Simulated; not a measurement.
# YIr2: the cost of one run

Program: an electronic-structure code. Level of theory: DFT r2SCAN, scalar-relativistic, plane waves, PAW. These are calculated values, not measurements.

## Step 1: The system as given

Symmetry: Fd-3m, No. 227, cubic system. The conventional cell has a = 7.647 Å, b = 7.647 Å, c = 7.647 Å, α = 90.00°, β = 90.00°, γ = 90.00°. Y (site symmetry -43m) is surrounded by 12 Pt at 3.17 Å and 4 Y at 3.31 Å. Pt (site symmetry -3m) is surrounded by 6 Pt at 2.70 Å and 6 Y at 3.17 Å.

As a file:

```xyz
6
Lattice="0.0000 3.8236 3.8236 3.8236 0.0000 3.8236 3.8236 3.8236 0.0000" Properties=species:S:1:pos:R:3 pbc="T T T"
Y     3.8236    3.8236    3.8236
Y     5.7355    5.7355    5.7355
Pt    0.9559    0.9559    0.9559
Pt    0.9559    2.8677    2.8677
Pt    2.8677    2.8677    0.9559
Pt    2.8677    0.9559    2.8677
```

This cell was relaxed beforehand with the same method: volume 18.63 Å³/atom, gap on the mesh none (metal).

## Step 2: Swap Pt → Ir

YIr2 starts from the relaxed positions of YPt2, with all lengths scaled by 1.015, a guess from tabulated radii.

## Step 3: A first look at the start (YIr2)

input.yaml reads:

```yaml
crystal:
  lattice:
    - [0.0, 3.8804973512, 3.8804973512]
    - [3.8804973512, 0.0, 3.8804973512]
    - [3.8804973512, 3.8804973512, 0.0]
  atoms:
    - { symbol: "Y", position: [0.5, 0.5, 0.5] }
    - { symbol: "Y", position: [0.75, 0.75, 0.75] }
    - { symbol: Ir, position: [0.125, 0.125, 0.125] }
    - { symbol: Ir, position: [0.625, 0.125, 0.125] }
    - { symbol: Ir, position: [0.125, 0.125, 0.625] }
    - { symbol: Ir, position: [0.125, 0.625, 0.125] }
basis:
  ecutwfc: 500
kpoints:
  mp_grid: { grid: [4, 4, 4] }
hamiltonian:
  xc: r2scan
scf:
  occupations: { method: gaussian, width: 0.1 }
output:
  forces: true
  stress: true
  eigenvalues: true
```

The run is started by

```
dft run input.yaml --threads 1 --pin off --max-ram 2560MiB --backend cpu --events-out ev --progress --plain --runs-dir out
```

What time and memory should one allow on 1 thread of Arm Neoverse V2, shared host?

About 7.7 s, with a peak of 0.77 GiB.
